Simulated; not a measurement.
# Hg3Pt: one candidate structure, part 2 of 3

Aim: relax Hg3Pt from this start, Cu3Au (L1_2) type (Pm-3m, No. 221), and see where it ends.

DFT PBE, scalar-relativistic, plane waves, PAW. Earlier steps stand in the parts before.

### Step 4. The relaxation (candidate A)

Input file input.yaml:

```yaml
crystal:
  lattice:
    - [4.3301375837, 0.0, 0.0]
    - [0.0, 4.3301375837, 0.0]
    - [0.0, 0.0, 4.3301375837]
  atoms:
    - { symbol: Hg, position: [0.0, 0.5, 0.5] }
    - { symbol: Hg, position: [0.5, 0.0, 0.5] }
    - { symbol: Hg, position: [0.5, 0.5, 0.0] }
    - { symbol: Pt, position: [0.0, 0.0, 0.0] }
basis:
  ecutwfc: 420
kpoints:
  mp_grid: { grid: [12, 12, 12] }
hamiltonian:
  xc: pbe
scf:
  occupations: { method: gaussian, width: 0.1 }
output:
  forces: true
  stress: true
  eigenvalues: true
relax:
  adjacent_minimum: "off"
  f_tol: 0.01
  max_steps: 80
  cell: { stress_tol: 0.05 }
```

Launch:

```
$ dft run input.yaml --threads 1 --pin off --max-ram 2560MiB --backend cpu --events-out ev --progress --plain --runs-dir out
```

What it wrote:

```text
Warning: RAYON_NUM_THREADS=1 ignored (pool sized by the plan → 1); use --threads N
Engine: dft, x86_64-unknown-linux-gnu
Pseudopotentials: kind: paw
Pseudopotential: Hg, paw, valence charge 20, recommended cutoff 420 eV (normal), Hg.paw
Pseudopotential: Pt, paw, valence charge 18, recommended cutoff 420 eV (normal), Pt.paw
Functional definition: PBE
  parameter kappa = 0.804
  parameter beta = 0.06672455060314922
  exchange = pbe_x(kappa = kappa, mu = beta*pi^2/3)
  correlation = pbe_c(beta = beta)
Crystal: 4 atoms, lattice volume = 81.190 Å³
Basis set: ecut = 420 eV, 1575 PW (Γ), exchange–correlation on 60×60×60 points (8 copies of the dense FFT grid, shifted against one another)
Bands: 47, of which v1, the nominal top of the filled ones, is band 39 counted from 1 (38 counted from 0)
Symmetry: 48 space group operations
Space group: Pm-3m (ITA 221), of the structure as read, at distance tolerance 4.3e-5 Å
k-points: 84 of 1728
Non-local potential: Hg, projectors of the file, l = 0: 3, l = 1: 2, l = 2: 2, l = 3: 1
Non-local potential: Pt, projectors of the file, l = 0: 3, l = 1: 2, l = 2: 2, l = 3: 1
PAW form: soft (Blöchl's): semilocal exchange-correlation on the pseudo side does not see the compensation charge
PAW one-centre angular grid: Hg, 590 points (default); XC on 64 Gauss nodes
PAW one-centre angular grid: Pt, 590 points (default); XC on 64 Gauss nodes
Initial density: superposition of atomic densities (neutral atoms: chi_scale 0, normalization atom), corrected by the library's trained network
Initial wavefunctions: pseudopotential atomic-orbital guess
Functional: x = pbe(κ = 0.804, μ = 0.2195149727645171), c = pbe(β = 0.06672455060314922)
SCF iter   1: F=—  HF=-53962.576025 eV  |F-HF|=—  |Δ(HF+E_count)|=         —  Δρ=4.14e-3  dr2=2.88e-2  ethr=1.77e-3  ⟨swp⟩=6.1  Hψ=13281  notcnv=0  defer=56
preconditioner: auto → Kerker (q_TF=auto, 2.710 Å⁻¹)  [metal: Δε(μ)=0.038 eV  Ē_g=11.130 eV  σ=0.100 eV  W_gap=0.21  n_scr=26 (ndim 8)  ℏωp=28.0 eV  f_vac=0.000  D(μ)=1.92/eV (n_scr^D=18)]
SCF iter   2: F=—  HF=-53962.574716 eV  |F-HF|=—  |Δ(HF+E_count)|=   1.31e-3  Δρ=1.57e-3  dr2=3.87e-3  ethr=3.70e-5  ⟨swp⟩=2.0  Hψ=5050  notcnv=0  defer=76
SCF iter   3: F=—  HF=-53962.574617 eV  |F-HF|=—  |Δ(HF+E_count)|=   9.87e-5  Δρ=1.02e-3  dr2=1.88e-3  ethr=4.96e-6  ⟨swp⟩=1.0  Hψ=3732  notcnv=0  defer=76
SCF iter   4: F=—  HF=-53962.574130 eV  |F-HF|=—  |Δ(HF+E_count)|=   4.87e-4  Δρ=3.61e-4  dr2=1.94e-4  ethr=2.41e-6  ⟨swp⟩=2.0  Hψ=5657  notcnv=0  defer=76
SCF iter   5: F=—  HF=-53962.574110 eV  |F-HF|=—  |Δ(HF+E_count)|=   1.94e-5  Δρ=6.31e-5  dr2=4.23e-6  ethr=2.49e-7  ⟨swp⟩=2.4  Hψ=5203  notcnv=0  defer=76
SCF iter   6: F=—  HF=-53962.574093 eV  |F-HF|=—  |Δ(HF+E_count)|=   1.69e-5  Δρ=2.15e-5  dr2=3.72e-7  ethr=5.42e-9  ⟨swp⟩=2.0  Hψ=5710  notcnv=0  defer=76
SCF iter   7: F=-53962.574094 eV  HF=-53962.574094 eV  |F-HF|=1.17e-8  |Δ(HF+E_count)|=   1.57e-7  Δρ=5.99e-6  dr2=2.32e-8  ethr=1.28e-10  ⟨swp⟩=9.0  Hψ=15700  notcnv=0
SCF 1 converged in 7 iterations: F = -53962.574094 eV  dr2 = 2.32e-8
relax step   1: F+E_penalty+E_count = -53962.57409366 eV  Δ(F+E_penalty+E_count) = +0.000e0 eV  max|allowed force component| = 5.345e-29 eV/Å  Δτ_max = 0.0000 Å  P = -0.347 GPa  Ω = 81.190 Å³  (7 SCF iters, dr2 threshold 1.00e-7 eV, accepted)
Crystal: 4 atoms, lattice volume = 80.536 Å³
Initial density: handed on by an earlier stage of this run
Initial wavefunctions: those handed on with the density
iter 1 solved again at ethr=1.16e-7 eV; its pass at ethr=3.10e-3 eV (dr2=9.07e-5 eV) is discarded
SCF iter   1: F=—  HF=-53962.574372 eV  |F-HF|=—  |Δ(HF+E_count)|=         —  Δρ=4.73e-4  dr2=1.99e-4  ethr=1.16e-7  ⟨swp⟩=2.3  Hψ=16621  notcnv=0
eigensolver tolerance schedule calibrated: the retry pair's looser diagonalisation under-reported the residual by θ = 0.54 (0.12/decade); ethr = c·dr2/N_el runs at the constant in force after the calibration composes with the one it found (an armed cap, an earlier calibration), c = 6.6e-2
preconditioner: auto → Kerker (q_TF=auto, 2.714 Å⁻¹)  [metal: Δε(μ)=0.024 eV  Ē_g=11.183 eV  σ=0.100 eV  W_gap=0.13  n_scr=26 (ndim 8)  ℏωp=28.1 eV  f_vac=0.000  D(μ)=1.85/eV (n_scr^D=6)]
SCF iter   2: F=—  HF=-53962.574318 eV  |F-HF|=—  |Δ(HF+E_count)|=   5.44e-5  Δρ=2.18e-4  dr2=3.96e-5  ethr=1.16e-7  ⟨swp⟩=2.1  Hψ=5587  notcnv=0
SCF iter   3: F=—  HF=-53962.574311 eV  |F-HF|=—  |Δ(HF+E_count)|=   7.25e-6  Δρ=8.72e-5  dr2=5.76e-6  ethr=3.35e-8  ⟨swp⟩=2.0  Hψ=5248  notcnv=0
SCF iter   4: F=—  HF=-53962.574311 eV  |F-HF|=—  |Δ(HF+E_count)|=   8.12e-8  Δρ=2.57e-5  dr2=5.81e-7  ethr=4.88e-9  ⟨swp⟩=2.1  Hψ=5705  notcnv=0
SCF iter   5: F=-53962.574311 eV  HF=-53962.574311 eV  |F-HF|=1.29e-8  |Δ(HF+E_count)|=   4.20e-8  Δρ=5.33e-6  dr2=3.69e-8  ethr=2.54e-10  ⟨swp⟩=4.2  Hψ=11461  notcnv=0
SCF 2 converged in 5 iterations: F = -53962.574311 eV  dr2 = 3.69e-8
relax step   2: F+E_penalty+E_count = -53962.57431062 eV  Δ(F+E_penalty+E_count) = -2.170e-4 eV  max|allowed force component| = 9.335e-30 eV/Å  Δτ_max = 0.0000 Å  P = +0.355 GPa  Ω = 80.536 Å³  energy of the carried Pulay correction = +2.194e-4 eV  (5 SCF iters, dr2 threshold 3.01e-7 eV, rejected (line search))
Crystal: 4 atoms, lattice volume = 80.866 Å³
iter 1 solved again at ethr=2.41e-8 eV; its pass at ethr=3.10e-3 eV (dr2=1.88e-5 eV) is discarded
SCF iter   1: F=—  HF=-53962.574583 eV  |F-HF|=—  |Δ(HF+E_count)|=         —  Δρ=2.38e-4  dr2=5.06e-5  ethr=2.41e-8  ⟨swp⟩=2.5  Hψ=15950  notcnv=0
eigensolver tolerance schedule calibrated: the retry pair's looser diagonalisation under-reported the residual by θ = 0.63 (0.12/decade); ethr = c·dr2/N_el runs at the constant in force after the calibration composes with the one it found (an armed cap, an earlier calibration), c = 6.6e-2
preconditioner: auto → Kerker (q_TF=auto, 2.712 Å⁻¹)  [metal: Δε(μ)=0.036 eV  Ē_g=11.157 eV  σ=0.100 eV  W_gap=0.20  n_scr=26 (ndim 8)  ℏωp=28.0 eV  f_vac=0.000  D(μ)=1.85/eV (n_scr^D=6)]
SCF iter   2: F=—  HF=-53962.574565 eV  |F-HF|=—  |Δ(HF+E_count)|=   1.85e-5  Δρ=1.10e-4  dr2=9.89e-6  ethr=2.41e-8  ⟨swp⟩=2.0  Hψ=5766  notcnv=0
SCF iter   3: F=—  HF=-53962.574559 eV  |F-HF|=—  |Δ(HF+E_count)|=   5.98e-6  Δρ=4.33e-5  dr2=1.36e-6  ethr=8.36e-9  ⟨swp⟩=2.0  Hψ=5252  notcnv=0
SCF iter   4: F=—  HF=-53962.574559 eV  |F-HF|=—  |Δ(HF+E_count)|=   7.36e-9  Δρ=1.29e-5  dr2=1.33e-7  ethr=1.15e-9  ⟨swp⟩=2.1  Hψ=5680  notcnv=0
SCF iter   5: F=—  HF=-53962.574559 eV  |F-HF|=—  |Δ(HF+E_count)|=   1.65e-8  Δρ=2.59e-6  dr2=7.93e-9  ethr=1.12e-10  ⟨swp⟩=2.7  Hψ=5785  notcnv=0
SCF iter   6: F=—  HF=-53962.574559 eV  |F-HF|=—  |Δ(HF+E_count)|=  1.09e-10  Δρ=1.02e-6  dr2=1.49e-9  ethr=6.71e-12  ⟨swp⟩=2.0  Hψ=5892  notcnv=0
SCF iter   7: F=—  HF=-53962.574559 eV  |F-HF|=—  |Δ(HF+E_count)|=  1.96e-10  Δρ=3.21e-7  dr2=1.04e-10  ethr=1.26e-12  ⟨swp⟩=2.0  Hψ=5809  notcnv=0
SCF iter   8: F=-53962.574559 eV  HF=-53962.574559 eV  |F-HF|=2.18e-11  |Δ(HF+E_count)|=  2.18e-11  Δρ=6.04e-8  dr2=3.93e-12  ethr=1.00e-12  ⟨swp⟩=4.1  Hψ=12683  notcnv=0
SCF 3 converged in 8 iterations: F = -53962.574559 eV  dr2 = 3.93e-12
relax step   3: F+E_penalty+E_count = -53962.57455895 eV  Δ(F+E_penalty+E_count) = -4.653e-4 eV  max|allowed force component| = 9.256e-29 eV/Å  Δτ_max = 0.0000 Å  P = -0.004 GPa  Ω = 80.866 Å³  energy of the carried Pulay correction = +1.086e-4 eV  (8 SCF iters, accepted)
Initial wavefunctions: pseudopotential atomic-orbital guess (no wavefunctions were taken with the density)
iter 1 solved again at ethr=1.75e-8 eV; its pass at ethr=3.10e-3 eV (dr2=1.36e-5 eV) is discarded
SCF iter   1: F=—  HF=-53962.574471 eV  |F-HF|=—  |Δ(HF+E_count)|=         —  Δρ=1.01e-5  dr2=1.52e-8  ethr=1.75e-8  ⟨swp⟩=3.1  Hψ=23308  notcnv=0
preconditioner: auto → Kerker (q_TF=auto, 2.712 Å⁻¹)  [metal: Δε(μ)=0.035 eV  Ē_g=11.156 eV  σ=0.100 eV  W_gap=0.20  n_scr=26 (ndim 8)  ℏωp=28.0 eV  f_vac=0.000  D(μ)=1.85/eV (n_scr^D=6)]
SCF iter   2: F=—  HF=-53962.574455 eV  |F-HF|=—  |Δ(HF+E_count)|=   1.58e-5  Δρ=5.38e-6  dr2=3.69e-9  ethr=1.95e-11  ⟨swp⟩=2.1  Hψ=7222  notcnv=0
SCF iter   3: F=—  HF=-53962.574455 eV  |F-HF|=—  |Δ(HF+E_count)|=   2.95e-9  Δρ=7.05e-7  dr2=9.05e-11  ethr=4.73e-12  ⟨swp⟩=2.0  Hψ=6702  notcnv=0
SCF iter   4: F=-53962.574455 eV  HF=-53962.574455 eV  |F-HF|=0.00e0  |Δ(HF+E_count)|=  5.09e-11  Δρ=8.23e-8  dr2=4.43e-12  ethr=1.00e-12  ⟨swp⟩=5.9  Hψ=14660  notcnv=0
SCF 4 converged in 4 iterations: F = -53962.574455 eV  dr2 = 4.43e-12
relax step   4: F+E_penalty+E_count = -53962.57445470 eV  Δ(F+E_penalty+E_count) = +1.043e-4 eV  max|allowed force component| = 1.262e-28 eV/Å  Δτ_max = 0.0000 Å  P = -0.003 GPa  Ω = 80.866 Å³  stress off target by 2.90e-3 GPa  SCF on the basis re-selected at this cell (its energy is not comparable with the rows above)  (4 SCF iters)
basis re-selected at this cell: Δ(F+E_penalty+E_count) = +1.043e-4 eV, ΔP = +0.001 GPa vs the last step (what re-selecting the basis moved, of the pressure what is left beyond the Pulay correction that the steps carried, after the strain that the cell walked since its last selection, with what the two solves' SCF thresholds leave and, on support functions, any second-order correction that the steps lacked; it is no measure of the basis error at this ecutwfc). This SCF's stress stands 2.90e-3 GPa from its target on what of the cell is left free (relax.cell.stress_tol is 5.00e-2 GPa) and its largest allowed force component is 1.26e-28 eV/Å (relax.f_tol is 1.00e-2 eV/Å): within both
SCF converged after 4 iterations
Free energy (F): -53962.574455 eV
Harris-Foulkes:  -53962.574455 eV  (|F-HF|=0.00e0)
Internal energy: -53962.565197 eV  (E = F + TS)
E sigma→0 (E₀):  -53962.569826 eV
Entropy (-TS):   -0.009258 eV (-2.314 meV/atom)
Fermi energy:    17.735118 eV
--- Per-component energies (eV) ---
  E_band       = -1229.257935
  E_kinetic    = 2447.668079
  E_local      = -8599.188168  (includes V_loc(G=0)·N_el)
  E_nonlocal   = 418.114135
  E_hartree    = 3601.420983
  E_xc         = -922.837534
  E_vxc        = -1089.597099  (∫ρ·V_xc dr)
  E_paw        = -39285.859451  (= ΣΔE_a)
  E_vpaw       = -1609.099837  (= ΣTr[D̂ρ^β])
  E_aug_tail   = 0.002938  (compensation charges beyond the density's cutoff)
  E_ewald      = -11621.886179
  E_smearing   = -0.009258  (= −TS)
  E_closure    = 0.000000  (closes the sum)
  Σ components = -53962.574455   (vs F -53962.574455, Δ=0.00e0)
--- Forces (eV/Å), atoms counted from 1 ---
  atom   1  Hg    -0.00000000     0.00000000    -0.00000000
  atom   2  Hg     0.00000000    -0.00000000    -0.00000000
  atom   3  Hg     0.00000000     0.00000000    -0.00000000
  atom   4  Pt     0.00000000     0.00000000     0.00000000
  max |Σ_I F_I| component: 2.61e-28 eV/Å
--- Stress (GPa, compression-positive) ---
       -0.002905      -0.000000       0.000000
       -0.000000      -0.002905       0.000000
        0.000000       0.000000      -0.002905
  P = ⅓ Tr σ = -0.0029 GPa (-0.029 kbar)
--- Band table (eV; the first three rows and the last of 84) ---
  k-point 0: bands = ["-97.5126", "-97.5098", "-97.5098", "-79.8437", "-46.0055", "-46.0055", "-46.0055", "-45.9387", "-45.9387", "-45.9387", "-45.9348", "-45.9348", "-45.9348", "-34.1071", "-34.1071", "-34.1071", "7.7706", "8.9424", "9.2166", "9.2166", "9.2166", "9.4662", "9.4662", "10.6348", "10.6348", "10.6348", "11.1969", "11.1969", "11.6941", "11.8576", "11.8576", "11.8576", "15.3208", "15.3208", "16.1595", "16.1595", "16.1595", "17.5417", "17.5417", "17.5417", "19.8606", "19.8606", "20.9885", "25.2672", "25.2672", "25.2672", "25.9077"]
  k-point 1: bands = ["-97.5126", "-97.5099", "-97.5098", "-79.8437", "-46.0052", "-46.0052", "-46.0050", "-45.9388", "-45.9388", "-45.9387", "-45.9354", "-45.9350", "-45.9350", "-34.1071", "-34.1071", "-34.1071", "7.8370", "8.9752", "9.2293", "9.2454", "9.2454", "9.4825", "9.5025", "10.6196", "10.6419", "10.6419", "11.1698", "11.1996", "11.6691", "11.7884", "11.7884", "11.8576", "15.1830", "15.3188", "16.0139", "16.0139", "16.1558", "17.0028", "17.7832", "17.7832", "19.7755", "20.2735", "21.3376", "25.2138", "25.2363", "25.2363", "25.6812"]
  k-point 2: bands = ["-97.5125", "-97.5100", "-97.5098", "-79.8437", "-46.0044", "-46.0044", "-46.0034", "-45.9391", "-45.9391", "-45.9387", "-45.9370", "-45.9354", "-45.9354", "-34.1073", "-34.1071", "-34.1071", "8.0319", "9.0709", "9.2658", "9.3314", "9.3314", "9.5291", "9.6079", "10.5765", "10.6599", "10.6599", "11.0920", "11.2062", "11.5956", "11.5988", "11.5988", "11.8578", "14.6468", "15.3130", "15.7321", "15.7321", "16.1458", "16.3158", "18.3452", "18.3452", "19.5490", "20.4720", "22.6199", "24.9196", "24.9196", "25.0895", "25.1790"]
  k-point 83: bands = ["-97.5107", "-97.5107", "-97.5107", "-79.8437", "-46.0363", "-45.9758", "-45.9758", "-45.9619", "-45.9619", "-45.9619", "-45.9217", "-45.9217", "-45.9217", "-34.1076", "-34.1076", "-34.1076", "9.0688", "9.0688", "9.0688", "9.1364", "10.1197", "10.1197", "10.1197", "10.6159", "10.6159", "10.6159", "10.9268", "10.9268", "11.6953", "11.6953", "11.6953", "14.4677", "14.4677", "14.4677", "15.3363", "16.0697", "16.0697", "16.1328", "16.1328", "16.1328", "18.2421", "18.2421", "18.2421", "18.7121", "30.2088", "30.4541", "30.4541"]
--- Relaxed structure (3 steps of the walk, 2 accepted, 1 SCFs on fresh bases) ---
  F+E_penalty+E_count = -53962.57445470 eV   max|allowed force component| = 1.262e-28 eV/Å   (the final SCF, on the basis selected at the relaxed cell)
  cell:  # Å, volume = 80.8659 Å³
    - [4.324358937344338, -1.925929944387236e-34, 0.0]
    - [-1.2839532962581572e-34, 4.324358937344338, 0.0]
    - [-6.419766481290786e-35, 0.0, 4.324358937344338]
  atoms:
    - { symbol: Hg, position: [2.54968389519245e-47, 0.5000000000000001, 0.5000000000000001] }
    - { symbol: Hg, position: [0.5000000000000001, 1.5170612494483302e-47, 0.5000000000000001] }
    - { symbol: Hg, position: [0.5000000000000001, 0.5000000000000001, -7.584731921970341e-48] }
    - { symbol: Pt, position: [-1.8013738314679557e-46, -7.921831118502355e-47, 2.5282439739901132e-48] }
```

Run time: 31 s. Hardware: 1 thread of Intel Xeon 6975P-C (Granite Rapids), shared host; peak memory 0.54 GiB.

Step by step:

| step | E - E(step 1) (eV/cell) | largest force component (eV/Å) | pressure (GPa) | volume (Å³) |
| --- | --- | --- | --- | --- |
| 1 | 0.0000 | 0.0000 | -0.35 | 81.19 |
| 2 | -0.0002 | 0.0000 | 0.35 | 80.54 |
| 3 | -0.0005 | 0.0000 | 0.00 | 80.87 |
| 4 | -0.0004 | 0.0000 | 0.00 | 80.87 |

Step 1 is the start. Step 4 repeats the geometry before it on a plane-wave basis chosen anew for that cell, so its energy need not be comparable with the rows above. Step 2 was tried and not accepted.

|  | before | after | change |
| --- | --- | --- | --- |
| a (Å) | 4.330 | 4.324 | -0.1 % |
| b (Å) | 4.330 | 4.324 | -0.1 % |
| c (Å) | 4.330 | 4.324 | -0.1 % |
| volume (Å³/atom) | 20.30 | 20.22 | -0.4 % |
| shortest distance (Å) | 3.062 | 3.058 | -0.1 % |
| space group (0.01 Å) | Pm-3m | Pm-3m | same |

The run keeps the 48 symmetry operations of the start, so it could not have lowered the symmetry.

### Step 5. Variant: occupations.method cold, occupations.width 0.005, scf.algorithm density_mixing

Input file input.yaml:

```yaml
crystal:
  lattice:
    - [4.3243589373, 0.0, 0.0]
    - [0.0, 4.3243589373, 0.0]
    - [0.0, 0.0, 4.3243589373]
  atoms:
    - { symbol: Hg, position: [0.0, 0.5, 0.5] }
    - { symbol: Hg, position: [0.5, 0.0, 0.5] }
    - { symbol: Hg, position: [0.5, 0.5, 0.0] }
    - { symbol: Pt, position: [0.0, 0.0, 0.0] }
basis:
  ecutwfc: 420
kpoints:
  mp_grid: { grid: [12, 12, 12] }
hamiltonian:
  xc: pbe
scf:
  occupations: { method: cold, width: 0.005 }
  algorithm: density_mixing
output:
  forces: true
  eigenvalues: true
  stress: true
```

Launch:

```
$ dft run input.yaml --threads 1 --pin off --max-ram 2560MiB --backend cpu --events-out ev --progress --plain --runs-dir out
```

What it wrote (excerpt; [...] marks lines left out):

```text
Warning: RAYON_NUM_THREADS=1 ignored (pool sized by the plan → 1); use --threads N
[...]
Pseudopotentials: kind: paw
Pseudopotential: Hg, paw, valence charge 20, recommended cutoff 420 eV (normal), Hg.paw
Pseudopotential: Pt, paw, valence charge 18, recommended cutoff 420 eV (normal), Pt.paw
Functional definition: PBE
[...]
Crystal: 4 atoms, lattice volume = 80.866 Å³
[...]
--- Forces (eV/Å), atoms counted from 1 ---
  atom   1  Hg     0.00000000    -0.00000000     0.00000000
  atom   2  Hg     0.00000000    -0.00000000     0.00000000
  atom   3  Hg     0.00000000    -0.00000000     0.00000000
  atom   4  Pt     0.00000000    -0.00000000     0.00000000
[...]
--- Stress (GPa, compression-positive) ---
       -0.030833      -0.000000       0.000000
       -0.000000      -0.030833       0.000000
        0.000000       0.000000      -0.030833
  P = ⅓ Tr σ = -0.0308 GPa (-0.308 kbar)
--- Band table (eV; the first three rows and the last of 84) ---
[...]
```

Wall time 5.5 s (1 thread of Intel Xeon 6975P-C (Granite Rapids), shared host); peak memory 0.52 GiB.

| run | ending | energy change | pressure (GPa) | gap (eV) | force (eV/Å) | cycles | time |
| --- | --- | --- | --- | --- | --- | --- | --- |
| step 4 | converged | 0 | 0.0 | 0.00 | 0.00 | - | 31 s |
| variant | converged | 0.0 meV/atom (σ→0) | 0.0 | 0.00 | 0.00 | 6 | 5.5 s |

Changing the smearing and solver hardly moves the energy: 0.0 meV/atom.

### Step 6. Stability test: the unmoved cell on a coarse mesh (candidate A)

Input file input.yaml:

```yaml
crystal:
  lattice:
    - [0.0, 4.3243589373, 0.0]
    - [0.0, 0.0, 4.3243589373]
    - [8.6487178747, 0.0, 0.0]
  atoms:
    - { symbol: Hg, position: [0.5, 0.5, 0.0] }
    - { symbol: Hg, position: [0.5, 0.5, 0.5] }
    - { symbol: Hg, position: [0.0, 0.5, 0.25] }
    - { symbol: Hg, position: [0.0, 0.5, 0.75] }
    - { symbol: Hg, position: [0.5, 0.0, 0.25] }
    - { symbol: Hg, position: [0.5, 0.0, 0.75] }
    - { symbol: Pt, position: [0.0, 0.0, 0.5] }
    - { symbol: Pt, position: [1.0, 0.0, 1.0] }
basis:
  ecutwfc: 420
kpoints:
  mp_grid: { grid: [6, 6, 4] }
hamiltonian:
  xc: pbe
scf:
  occupations: { method: gaussian, width: 0.1 }
output:
  forces: true
  stress: true
  eigenvalues: true
```

Launch:

```
$ dft run input.yaml --threads 1 --pin off --max-ram 2560MiB --backend cpu --events-out ev --progress --plain --runs-dir out
```

What it wrote (excerpt; [...] marks lines left out):

```text
Warning: RAYON_NUM_THREADS=1 ignored (pool sized by the plan → 1); use --threads N
[...]
Pseudopotentials: kind: paw
Pseudopotential: Hg, paw, valence charge 20, recommended cutoff 420 eV (normal), Hg.paw
Pseudopotential: Pt, paw, valence charge 18, recommended cutoff 420 eV (normal), Pt.paw
Functional definition: PBE
[...]
Crystal: 8 atoms, lattice volume = 161.732 Å³
[...]
  atom   5  Hg     0.00000000     0.00000000     0.00000000
  atom   6  Hg     0.00000000     0.00000000     0.00000000
  atom   7  Pt     0.00000000     0.00000000    -0.00000000
  atom   8  Pt     0.00000000    -0.00000000     0.00000000
[...]
--- Stress (GPa, compression-positive) ---
       -0.409032      -0.000000      -0.000000
       -0.000000      -0.096728       0.000000
       -0.000000       0.000000      -0.096728
  P = ⅓ Tr σ = -0.2008 GPa (-2.008 kbar)
--- Band table (eV; the first three rows and the last of 30) ---
[...]
```

It took 9.5 s on 1 thread of Intel Xeon 6975P-C (Granite Rapids), shared host; peak memory 0.63 GiB.

The cell is 2 times the relaxed one, so that distortions of longer period can show.

(Part 2 of 3 ends here.)
